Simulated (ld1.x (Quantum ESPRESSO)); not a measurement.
# A TM potential for selenium, from input to tests, part 2 of 2

Aim: build the potential from the settings below, then test how well it stands in for the atom: other configurations, scattering, ghost states and the plane-wave cutoff that it needs.

ld1.x (Quantum ESPRESSO) 7.5; LDA (PZ), scalar-relativistic. Earlier steps stand in the parts before.

### Step 3. Transferability test

File Se.test.in:

```
 &input
   title='Se', zed=34., rel=1, dft='PZ', iswitch=2,
   config='[Ar] 3d10 4s2 4p4'
 /
 &test
   file_pseudo='Se.UPF', nconf=10,
   configts(1)='3s2 3p6 3d10 4s2 4p4',
   configts(2)='3s2 3p6 3d10 4s2 4p3',
   configts(3)='3s2 3p6 3d10 4s2 4p2',
   configts(4)='3s2 3p6 3d10 4s2 4p1',
   configts(5)='3s2 3p6 3d10 4s0 4p6',
   configts(6)='3s2 3p6 3d10 4s1 4p4',
   configts(7)='3s1 3p6 3d10 4s2 4p4',
   configts(8)='3s2 3p5 3d10 4s2 4p4',
   configts(9)='3s2 3p6 3d10 4s2 4p4', lsdts(9)=1,
   configts(10)='3s2 3p6 3d10 4s2 4p3', lsdts(10)=1
 /
```

Started as:

```bash
$ ld1.x < Se.test.in > Se.test.out
```

Se.test.out, the pseudopotential blocks, each with the warnings that came before it:

```text
     ---------------------- Testing the pseudopotential ----------------------

     Se
     scalar relativistic calculation

     atomic number is 34.00   valence charge is 24.00
     dft =PZ   lsd =0 sic =0 latt =0  beta=0.20 tr2=1.0E-14
     mesh =1211 r(mesh) =  99.34906 xmin = -7.00 dx = 0.01250

     n l     nl             e AE (Ry)        e PS (Ry)    De AE-PS (Ry)
     1 0     3S   1( 2.00)      -15.63060      -15.63109        0.00048
     2 1     3P   1( 6.00)      -11.22342      -11.22397        0.00055
     3 2     3D   1(10.00)       -3.92386       -3.92393        0.00008
     2 0     4S   1( 2.00)       -1.28516       -1.31341        0.02824  !
     3 1     4P   1( 4.00)       -0.48956       -0.49443        0.00487

     eps = 9.8E-15  iter = 20

     Etot =   -4853.574020 Ry,   -2426.787010 Ha,  -66036.238661 eV
     Etotps =  -771.295455 Ry,    -385.647727 Ha,  -10494.009264 eV

     Ekin =     462.140835 Ry,     231.070417 Ha,    6287.746375 eV
     Encl =   -1557.290028 Ry,    -778.645014 Ha,  -21188.010223 eV
     Ehrt =     616.498138 Ry,     308.249069 Ha,    8387.884472 eV
     Ecxc =     -91.652253 Ry,     -45.826127 Ha,   -1246.992430 eV
     (Ecc =     -27.458724 Ry,     -13.729362 Ha,    -373.594972 eV)
     Epseu=    -200.992146 Ry,    -100.496073 Ha,   -2734.637458 eV

     ---------------------- End of pseudopotential test ----------------------

     ---------------------- Testing the pseudopotential ----------------------

     Se
     scalar relativistic calculation

     atomic number is 34.00   valence charge is 24.00
     dft =PZ   lsd =0 sic =0 latt =0  beta=0.20 tr2=1.0E-14
     mesh =1211 r(mesh) =  99.34906 xmin = -7.00 dx = 0.01250

     n l     nl             e AE (Ry)        e PS (Ry)    De AE-PS (Ry)
     1 0     3S   1( 2.00)      -16.40388      -16.41968        0.01580  !
     2 1     3P   1( 6.00)      -11.99651      -12.01228        0.01577  !
     3 2     3D   1(10.00)       -4.69541       -4.71092        0.01550  !
     2 0     4S   1( 2.00)       -1.99043       -2.03859        0.04816  !
     3 1     4P   1( 3.00)       -1.14576       -1.17161        0.02586  !

     eps = 8.4E-15  iter = 17

     Etot =   -4852.764894 Ry,   -2426.382447 Ha,  -66025.229941 eV
     Etotps =  -770.471065 Ry,    -385.235532 Ha,  -10482.792867 eV
     dEtot_ae =       0.809126 Ry
     dEtot_ps =       0.824390 Ry,   Delta E=      -0.015264 Ry

     Ekin =     461.527054 Ry,     230.763527 Ha,    6279.395460 eV
     Encl =   -1538.464432 Ry,    -769.232216 Ha,  -20931.874940 eV
     Ehrt =     598.392982 Ry,     299.196491 Ha,    8141.551277 eV
     Ecxc =     -90.893430 Ry,     -45.446715 Ha,   -1236.668116 eV
     (Ecc =     -27.458724 Ry,     -13.729362 Ha,    -373.594972 eV)
     Epseu=    -201.033238 Ry,    -100.516619 Ha,   -2735.196548 eV

     ---------------------- End of pseudopotential test ----------------------

     ---------------------- Testing the pseudopotential ----------------------

     Se
     scalar relativistic calculation

     atomic number is 34.00   valence charge is 24.00
     dft =PZ   lsd =0 sic =0 latt =0  beta=0.20 tr2=1.0E-14
     mesh =1211 r(mesh) =  99.34906 xmin = -7.00 dx = 0.01250

     n l     nl             e AE (Ry)        e PS (Ry)    De AE-PS (Ry)
     1 0     3S   1( 2.00)      -17.30577      -17.33442        0.02865  !
     2 1     3P   1( 6.00)      -12.89795      -12.92643        0.02848  !
     3 2     3D   1(10.00)       -5.59388       -5.62263        0.02874  !
     2 0     4S   1( 2.00)       -2.78636       -2.85726        0.07090  !
     3 1     4P   1( 2.00)       -1.88946       -1.93947        0.05001  !

     eps = 6.7E-15  iter = 10

     Etot =   -4851.253885 Ry,   -2425.626942 Ha,  -66004.671617 eV
     Etotps =  -768.922223 Ry,    -384.461111 Ha,  -10461.719796 eV
     dEtot_ae =       2.320135 Ry
     dEtot_ps =       2.373232 Ry,   Delta E=      -0.053097 Ry

     Ekin =     460.552463 Ry,     230.276232 Ha,    6266.135484 eV
     Encl =   -1516.611626 Ry,    -758.305813 Ha,  -20634.552368 eV
     Ehrt =     578.280152 Ry,     289.140076 Ha,    7867.902284 eV
     Ecxc =     -89.998175 Ry,     -44.999087 Ha,   -1224.487544 eV
     (Ecc =     -27.458724 Ry,     -13.729362 Ha,    -373.594972 eV)
     Epseu=    -201.145037 Ry,    -100.572519 Ha,   -2736.717651 eV

     ---------------------- End of pseudopotential test ----------------------

     BEWARE! Errors in PS-KS equations
     ---------------------- Testing the pseudopotential ----------------------

     Se
     scalar relativistic calculation

     atomic number is 34.00   valence charge is 24.00
     dft =PZ   lsd =0 sic =0 latt =0  beta=0.20 tr2=1.0E-14
     mesh =1211 r(mesh) =  99.34906 xmin = -7.00 dx = 0.01250

     n l     nl             e AE (Ry)        e PS (Ry)    De AE-PS (Ry)
     1 0     3S   1( 2.00)      -18.31447      -18.35404        0.03957  !
     2 1     3P   1( 6.00)      -13.90587      -13.94509        0.03921  !
     3 2     3D   1(10.00)       -6.59723       -6.63767        0.04044  !
     2 0     4S   1( 2.00)       -3.65173       -3.75021        0.09848  !
     3 1     4P   1( 1.00)       -2.70115       -2.78072        0.07957  !

     eps = 6.9E-15  iter = 15

     Etot =   -4848.963964 Ry,   -2424.481982 Ha,  -65973.515664 eV
     Etotps =  -766.567769 Ry,    -383.283885 Ha,  -10429.685826 eV
     dEtot_ae =       4.610055 Ry
     dEtot_ps =       4.727685 Ry,   Delta E=      -0.117630 Ry

     Ekin =     459.208307 Ry,     229.604153 Ha,    6247.847304 eV
     Encl =   -1492.232283 Ry,    -746.116142 Ha,  -20302.854511 eV
     Ehrt =     556.796600 Ry,     278.398300 Ha,    7575.603672 eV
     Ecxc =     -89.002724 Ry,     -44.501362 Ha,   -1210.943745 eV
     (Ecc =     -27.458724 Ry,     -13.729362 Ha,    -373.594972 eV)
     Epseu=    -201.337670 Ry,    -100.668835 Ha,   -2739.338546 eV

     ---------------------- End of pseudopotential test ----------------------

     ---------------------- Testing the pseudopotential ----------------------

     Se
     scalar relativistic calculation

     atomic number is 34.00   valence charge is 24.00
     dft =PZ   lsd =0 sic =0 latt =0  beta=0.20 tr2=1.0E-14
     mesh =1211 r(mesh) =  99.34906 xmin = -7.00 dx = 0.01250

     n l     nl             e AE (Ry)        e PS (Ry)    De AE-PS (Ry)
     1 0     3S   1( 2.00)      -15.86190      -15.86990        0.00800  !
     2 1     3P   1( 6.00)      -11.45343      -11.46151        0.00808  !
     3 2     3D   1(10.00)       -4.14910       -4.15691        0.00782  !
     2 0     4S   1( 0.00)       -1.40355       -1.43486        0.03131  !
     3 1     4P   1( 6.00)       -0.57600       -0.57963        0.00363

     eps = 3.2E-16  iter = 25

     Etot =   -4851.950121 Ry,   -2425.975061 Ha,  -66014.144401 eV
     Etotps =  -769.620348 Ry,    -384.810174 Ha,  -10471.218274 eV
     dEtot_ae =       1.623898 Ry
     dEtot_ps =       1.675107 Ry,   Delta E=      -0.051209 Ry

     Ekin =     464.561898 Ry,     232.280949 Ha,    6320.686625 eV
     Encl =   -1551.724870 Ry,    -775.862435 Ha,  -21112.292398 eV
     Ehrt =     611.659400 Ry,     305.829700 Ha,    8322.050094 eV
     Ecxc =     -91.409552 Ry,     -45.704776 Ha,   -1243.690316 eV
     (Ecc =     -27.458724 Ry,     -13.729362 Ha,    -373.594972 eV)
     Epseu=    -202.707224 Ry,    -101.353612 Ha,   -2757.972279 eV

     ---------------------- End of pseudopotential test ----------------------

     BEWARE! Errors in PS-KS equations
     ---------------------- Testing the pseudopotential ----------------------

     Se
     scalar relativistic calculation

     atomic number is 34.00   valence charge is 24.00
     dft =PZ   lsd =0 sic =0 latt =0  beta=0.20 tr2=1.0E-14
     mesh =1211 r(mesh) =  99.34906 xmin = -7.00 dx = 0.01250

     n l     nl             e AE (Ry)        e PS (Ry)    De AE-PS (Ry)
     1 0     3S   1( 2.00)      -16.52352      -16.54334        0.01982  !
     2 1     3P   1( 6.00)      -12.11547      -12.13527        0.01980  !
     3 2     3D   1(10.00)       -4.81193       -4.83157        0.01964  !
     2 0     4S   1( 1.00)       -2.05362       -2.10326        0.04964  !
     3 1     4P   1( 4.00)       -1.19538       -1.22019        0.02480  !

     eps = 7.5E-15  iter = 17

     Etot =   -4851.913426 Ry,   -2425.956713 Ha,  -66013.645135 eV
     Etotps =  -769.595965 Ry,    -384.797983 Ha,  -10470.886534 eV
     dEtot_ae =       1.660593 Ry
     dEtot_ps =       1.699489 Ry,   Delta E=      -0.038896 Ry

     Ekin =     462.761810 Ry,     231.380905 Ha,    6296.195179 eV
     Encl =   -1535.582030 Ry,    -767.791015 Ha,  -20892.657861 eV
     Ehrt =     595.901482 Ry,     297.950741 Ha,    8107.652692 eV
     Ecxc =     -90.763460 Ry,     -45.381730 Ha,   -1234.899787 eV
     (Ecc =     -27.458724 Ry,     -13.729362 Ha,    -373.594972 eV)
     Epseu=    -201.913767 Ry,    -100.956884 Ha,   -2747.176757 eV

     ---------------------- End of pseudopotential test ----------------------

     ---------------------- Testing the pseudopotential ----------------------

     Se
     scalar relativistic calculation

     atomic number is 34.00   valence charge is 24.00
     dft =PZ   lsd =0 sic =0 latt =0  beta=0.20 tr2=1.0E-14
     mesh =1211 r(mesh) =  99.34906 xmin = -7.00 dx = 0.01250

     n l     nl             e AE (Ry)        e PS (Ry)    De AE-PS (Ry)
     1 0     3S   1( 1.00)      -17.38205      -17.39212        0.01007  !
     2 1     3P   1( 6.00)      -12.95783      -12.96662        0.00878  !
     3 2     3D   1(10.00)       -5.61645       -5.62940        0.01294  !
     2 0     4S   1( 2.00)       -2.19476       -2.24119        0.04643  !
     3 1     4P   1( 4.00)       -1.28199       -1.30032        0.01833  !

     eps = 2.8E-15  iter = 21

     Etot =   -4837.090234 Ry,   -2418.545117 Ha,  -65811.965329 eV
     Etotps =  -754.800890 Ry,    -377.400445 Ha,  -10269.589284 eV
     dEtot_ae =      16.483786 Ry
     dEtot_ps =      16.494564 Ry,   Delta E=      -0.010778 Ry

     Ekin =     476.333157 Ry,     238.166578 Ha,    6480.842752 eV
     Encl =   -1510.459505 Ry,    -755.229752 Ha,  -20550.848499 eV
     Ehrt =     580.648382 Ry,     290.324191 Ha,    7900.123704 eV
     Ecxc =     -89.550620 Ry,     -44.775310 Ha,   -1218.398257 eV
     (Ecc =     -27.458724 Ry,     -13.729362 Ha,    -373.594972 eV)
     Epseu=    -211.772304 Ry,    -105.886152 Ha,   -2881.308984 eV

     ---------------------- End of pseudopotential test ----------------------

     ---------------------- Testing the pseudopotential ----------------------

     Se
     scalar relativistic calculation

     atomic number is 34.00   valence charge is 24.00
     dft =PZ   lsd =0 sic =0 latt =0  beta=0.20 tr2=1.0E-14
     mesh =1211 r(mesh) =  99.34906 xmin = -7.00 dx = 0.01250

     n l     nl             e AE (Ry)        e PS (Ry)    De AE-PS (Ry)
     1 0     3S   1( 2.00)      -17.36573      -17.37417        0.00844  !
     2 1     3P   1( 5.00)      -12.94324      -12.94929        0.00605  !
     3 2     3D   1(10.00)       -5.60036       -5.61279        0.01243  !
     2 0     4S   1( 2.00)       -2.19374       -2.24003        0.04629  !
     3 1     4P   1( 4.00)       -1.28165       -1.29985        0.01820  !

     eps = 4.0E-15  iter = 18

     Etot =   -4841.514126 Ry,   -2420.757063 Ha,  -65872.155454 eV
     Etotps =  -759.226080 Ry,    -379.613040 Ha,  -10329.797058 eV
     dEtot_ae =      12.059893 Ry
     dEtot_ps =      12.069374 Ry,   Delta E=      -0.009481 Ry

     Ekin =     466.747160 Ry,     233.373580 Ha,    6350.418624 eV
     Encl =   -1511.038686 Ry,    -755.519343 Ha,  -20558.728659 eV
     Ehrt =     580.947472 Ry,     290.473736 Ha,    7904.193021 eV
     Ecxc =     -89.598835 Ry,     -44.799417 Ha,   -1219.054251 eV
     (Ecc =     -27.458724 Ry,     -13.729362 Ha,    -373.594972 eV)
     Epseu=    -206.283191 Ry,    -103.141596 Ha,   -2806.625793 eV

     ---------------------- End of pseudopotential test ----------------------

     ---------------------- Testing the pseudopotential ----------------------

     Se
     scalar relativistic calculation

     atomic number is 34.00   valence charge is 24.00
     dft =PZ   lsd =1 sic =0 latt =0  beta=0.20 tr2=1.0E-14
     mesh =1211 r(mesh) =  99.34906 xmin = -7.00 dx = 0.01250

     n l     nl             e AE (Ry)        e PS (Ry)    De AE-PS (Ry)
     1 0     3S   1( 1.00)      -15.62720      -15.63027        0.00307
     2 1     3P   1( 3.00)      -11.22075      -11.22369        0.00293
     3 2     3D   1( 5.00)       -3.92339       -3.92565        0.00227
     2 0     4S   1( 1.00)       -1.32318       -1.34052        0.01734  !
     3 1     4P   1( 3.00)       -0.52533       -0.51977       -0.00555  !
     1 0     3S   2( 1.00)      -15.61710      -15.62005        0.00295
     2 1     3P   2( 3.00)      -11.20917      -11.21241        0.00323
     3 2     3D   2( 5.00)       -3.90733       -3.91035        0.00302
     2 0     4S   2( 1.00)       -1.22852       -1.27531        0.04679  !
     3 1     4P   2( 1.00)       -0.43740       -0.45994        0.02254  !

     eps = 6.5E-15  iter = 23

     Etot =   -4853.617623 Ry,   -2426.808811 Ha,  -66036.831909 eV
     Etotps =  -771.325333 Ry,    -385.662666 Ha,  -10494.415773 eV
     dEtot_ae =      -0.043603 Ry
     dEtot_ps =      -0.029878 Ry,   Delta E=      -0.013725 Ry

     Ekin =     462.164339 Ry,     231.082169 Ha,    6288.066165 eV
     Encl =   -1557.433252 Ry,    -778.716626 Ha,  -21189.958889 eV
     Ehrt =     616.626555 Ry,     308.313278 Ha,    8389.631685 eV
     Ecxc =     -91.690551 Ry,     -45.845275 Ha,   -1247.513495 eV
     (Ecc =     -27.458724 Ry,     -13.729362 Ha,    -373.594972 eV)
     Epseu=    -200.992424 Ry,    -100.496212 Ha,   -2734.641240 eV

     ---------------------- End of pseudopotential test ----------------------

     ---------------------- Testing the pseudopotential ----------------------

     Se
     scalar relativistic calculation

     atomic number is 34.00   valence charge is 24.00
     dft =PZ   lsd =1 sic =0 latt =0  beta=0.20 tr2=1.0E-14
     mesh =1211 r(mesh) =  99.34906 xmin = -7.00 dx = 0.01250

     n l     nl             e AE (Ry)        e PS (Ry)    De AE-PS (Ry)
     1 0     3S   1( 1.00)      -16.39411      -16.41583        0.02172  !
     2 1     3P   1( 3.00)      -11.98803      -12.00936        0.02133  !
     3 2     3D   1( 5.00)       -4.69070       -4.71143        0.02073  !
     2 0     4S   1( 1.00)       -2.05152       -2.08190        0.03038  !
     3 1     4P   1( 3.00)       -1.20539       -1.21308        0.00769  !
     1 0     3S   2( 1.00)      -16.37665      -16.39808        0.02142  !
     2 1     3P   2( 3.00)      -11.96797      -11.98976        0.02179  !
     3 2     3D   2( 5.00)       -4.66272       -4.68489        0.02216  !
     2 0     4S   2( 1.00)       -1.88058       -1.97078        0.09020  !
     3 1     4P   2( 0.00)       -1.03860       -1.10888        0.07027  !

     eps = 2.1E-15  iter = 24

     Etot =   -4852.885298 Ry,   -2426.442649 Ha,  -66026.868122 eV
     Etotps =  -770.548857 Ry,    -385.274428 Ha,  -10483.851282 eV
     dEtot_ae =       0.688722 Ry
     dEtot_ps =       0.746598 Ry,   Delta E=      -0.057876 Ry

     Ekin =     461.588485 Ry,     230.794243 Ha,    6280.231279 eV
     Encl =   -1538.773556 Ry,    -769.386778 Ha,  -20936.080791 eV
     Ehrt =     598.659323 Ry,     299.329662 Ha,    8145.175038 eV
     Ecxc =     -90.988822 Ry,     -45.494411 Ha,   -1237.965988 eV
     (Ecc =     -27.458724 Ry,     -13.729362 Ha,    -373.594972 eV)
     Epseu=    -201.034287 Ry,    -100.517144 Ha,   -2735.210821 eV

     ---------------------- End of pseudopotential test ----------------------
```

2 tests gave no usable energy difference (3s2 3p6 3d10 4s2 4p1; 3s2 3p6 3d10 4s1 4p4).

The tests as a table, with energies relative to 3s2 3p6 3d10 4s2 4p4. Spin-polarised rows fill open shells by Hund's rule and count from the unpolarised reference.

| valence configuration | charge | ΔE all-electron (eV) | error AE − PS (meV) |
| --- | --- | --- | --- |
| 3s2 3p6 3d10 4s2 4p3 | +1 | 11.009 | -208 |
| 3s2 3p6 3d10 4s2 4p2 | +2 | 31.567 | -722 |
| 3s2 3p6 3d10 4s0 4p6 | 0 | 22.094 | -697 |
| 3s1 3p6 3d10 4s2 4p4 | +1 | 224.273 | -147 |
| 3s2 3p5 3d10 4s2 4p4 | +1 | 164.083 | -129 |
| 3s2 3p6 3d10 4s2 4p4 (spin-polarised) | 0 | -0.593 | -187 |
| 3s2 3p6 3d10 4s2 4p3 (spin-polarised) | +1 | 9.371 | -787 |

### Step 4. Does it scatter like the atom?

Taken from the files of the generation run. The phase is arctan(r·u′/u) with u = r·R, unwrapped, with energies in Ry. A pole is an energy at which the radial function vanishes at the test radius. The pseudo phase is shifted by a multiple of π to meet the all-electron one at the reference energy. Levels narrower than the energy grid can be missing from the poles. The last column is the largest difference on the grid between −1 and +1 Ry.

| channel | radius (bohr) | reference (Ry) | poles AE | poles PS | window around the reference with phases within 0.05 rad (Ry) | largest difference near zero (rad) |
| --- | --- | --- | --- | --- | --- | --- |
| s | 0.90 | -15.63 | -11.72 | -11.74 | the whole range | 0.015 |
| p | 0.90 | -11.22 | -7.06 | -7.08 | the whole range | 0.004 |
| d | 0.90 | -3.92 | -0.04 | -0.01 | the whole range | 0.003 |

Phases (rad) along the scan:

| E (Ry) | s AE | s PS | p AE | p PS |
| --- | --- | --- | --- | --- |
| -18.00 | -0.080 | -0.085 | 1.067 | 1.066 |
| -17.04 | -0.700 | -0.702 | 0.992 | 0.991 |
| -16.08 | -1.087 | -1.088 | 0.878 | 0.875 |
| -15.12 | -1.294 | -1.294 | 0.685 | 0.682 |
| -14.16 | -1.414 | -1.414 | 0.336 | 0.332 |
| -13.20 | -1.492 | -1.492 | -0.235 | -0.238 |
| -12.24 | -1.547 | -1.548 | -0.792 | -0.793 |
| -11.28 | -1.588 | -1.590 | -1.126 | -1.126 |
| -10.32 | -1.621 | -1.623 | -1.312 | -1.312 |
| -9.36 | -1.649 | -1.651 | -1.424 | -1.424 |
| -8.40 | -1.673 | -1.675 | -1.499 | -1.499 |
| -7.44 | -1.694 | -1.697 | -1.553 | -1.554 |
| -6.48 | -1.713 | -1.717 | -1.595 | -1.596 |
| -5.52 | -1.732 | -1.736 | -1.629 | -1.630 |
| -4.56 | -1.749 | -1.755 | -1.657 | -1.659 |
| -3.60 | -1.767 | -1.773 | -1.682 | -1.684 |
| -2.64 | -1.784 | -1.792 | -1.705 | -1.707 |
| -1.68 | -1.802 | -1.811 | -1.726 | -1.729 |
| -0.72 | -1.820 | -1.831 | -1.746 | -1.749 |
| 0.24 | -1.840 | -1.853 | -1.766 | -1.770 |
| 1.20 | -1.861 | -1.877 | -1.786 | -1.791 |
| 2.16 | -1.884 | -1.904 | -1.807 | -1.812 |
| 3.12 | -1.909 | -1.934 | -1.829 | -1.835 |
| 4.08 | -1.937 | -1.968 | -1.851 | -1.859 |

### Step 5. Cutoff and ghost test in a Bessel basis

This step uses the generator's waves and projectors in a separate script. Basis: spherical Bessel functions vanishing at 20 bohr, q² up to the cutoff; potential fixed at the reference.

All-electron valence levels (Ry): 3p -11.2234, 4p -0.4896, 3d -3.9239, 3s -15.6306, 4s -1.2852. The lowest levels of each channel (Ry) by cutoff; the last column sums, over occupied levels, occupation times the distance from the level at 400 Ry. A positive value at high cutoff is not a bound level.

| cutoff (Ry) | p #1 | p #2 | d #1 | s #1 | s #2 | f #1 | Σ f·Δε (mRy) |
| --- | --- | --- | --- | --- | --- | --- | --- |
| 8 | -2.2696 | -0.0105 | 0.0661 | -10.4540 | -0.5454 | 0.1165 | 107436.2 |
| 18 | -5.2294 | -0.1111 | 0.0566 | -13.7784 | -1.0090 | 0.1165 | 81604.6 |
| 35 | -8.6585 | -0.2860 | -0.0858 | -14.2689 | -1.1722 | 0.1165 | 57598.8 |
| 55 | -10.3449 | -0.4058 | -0.4482 | -14.4889 | -1.1828 | 0.1165 | 42916.0 |
| 90 | -11.1303 | -0.4819 | -1.2072 | -15.2045 | -1.2530 | 0.1165 | 28737.5 |
| 140 | -11.1885 | -0.4913 | -2.4457 | -15.5617 | -1.3041 | 0.1165 | 15148.3 |
| 230 | -11.2161 | -0.4932 | -3.7428 | -15.5883 | -1.3092 | 0.1165 | 1941.0 |
| 400 | -11.2232 | -0.4944 | -3.9232 | -15.6290 | -1.3132 | 0.1165 | 0.0 |

The sum stays within 10 mRy only somewhere over 300 Ry and within 1 mRy only somewhere over 300 Ry. The sum leaves out empty levels, which can need more. Ghost test: no level below the all-electron spectrum of its channel (p, d, s, f tested).

### Step 6. Outcome

This closing draws on all 2 parts.

| quantity | value |
| --- | --- |
| cutoffs for 10 and 1 mRy, occupied levels | over 300 Ry and over 300 Ry |
| bound ghosts | none found |
| largest miss of a reference level | 384 meV (4s) |
| largest test error (AE − PS), unpolarised tests | -722 meV, for 3s2 3p6 3d10 4s2 4p2 (2 tests unsolved) |
| largest phase difference near zero energy, channels read | 0.015 rad |

Already in the reference configuration the 4s level is off by 384 meV; it has no partial wave or projector of its own. The worst unpolarised test, 3s2 3p6 3d10 4s2 4p2, is off by 722 meV on 31.6 eV; by total energies transferability rates as poor. Of the tests 2 gave no usable energy difference, which is a warning in itself. By its cutoff, over 300 Ry for the looser tolerance, it is very hard. It is free of bound ghosts as far as tested. Near zero energy the phases of the channels with partial waves agree within 0.015 rad.

Cost: the calculation behind this took 2.1 s on one thread (processor not recorded).
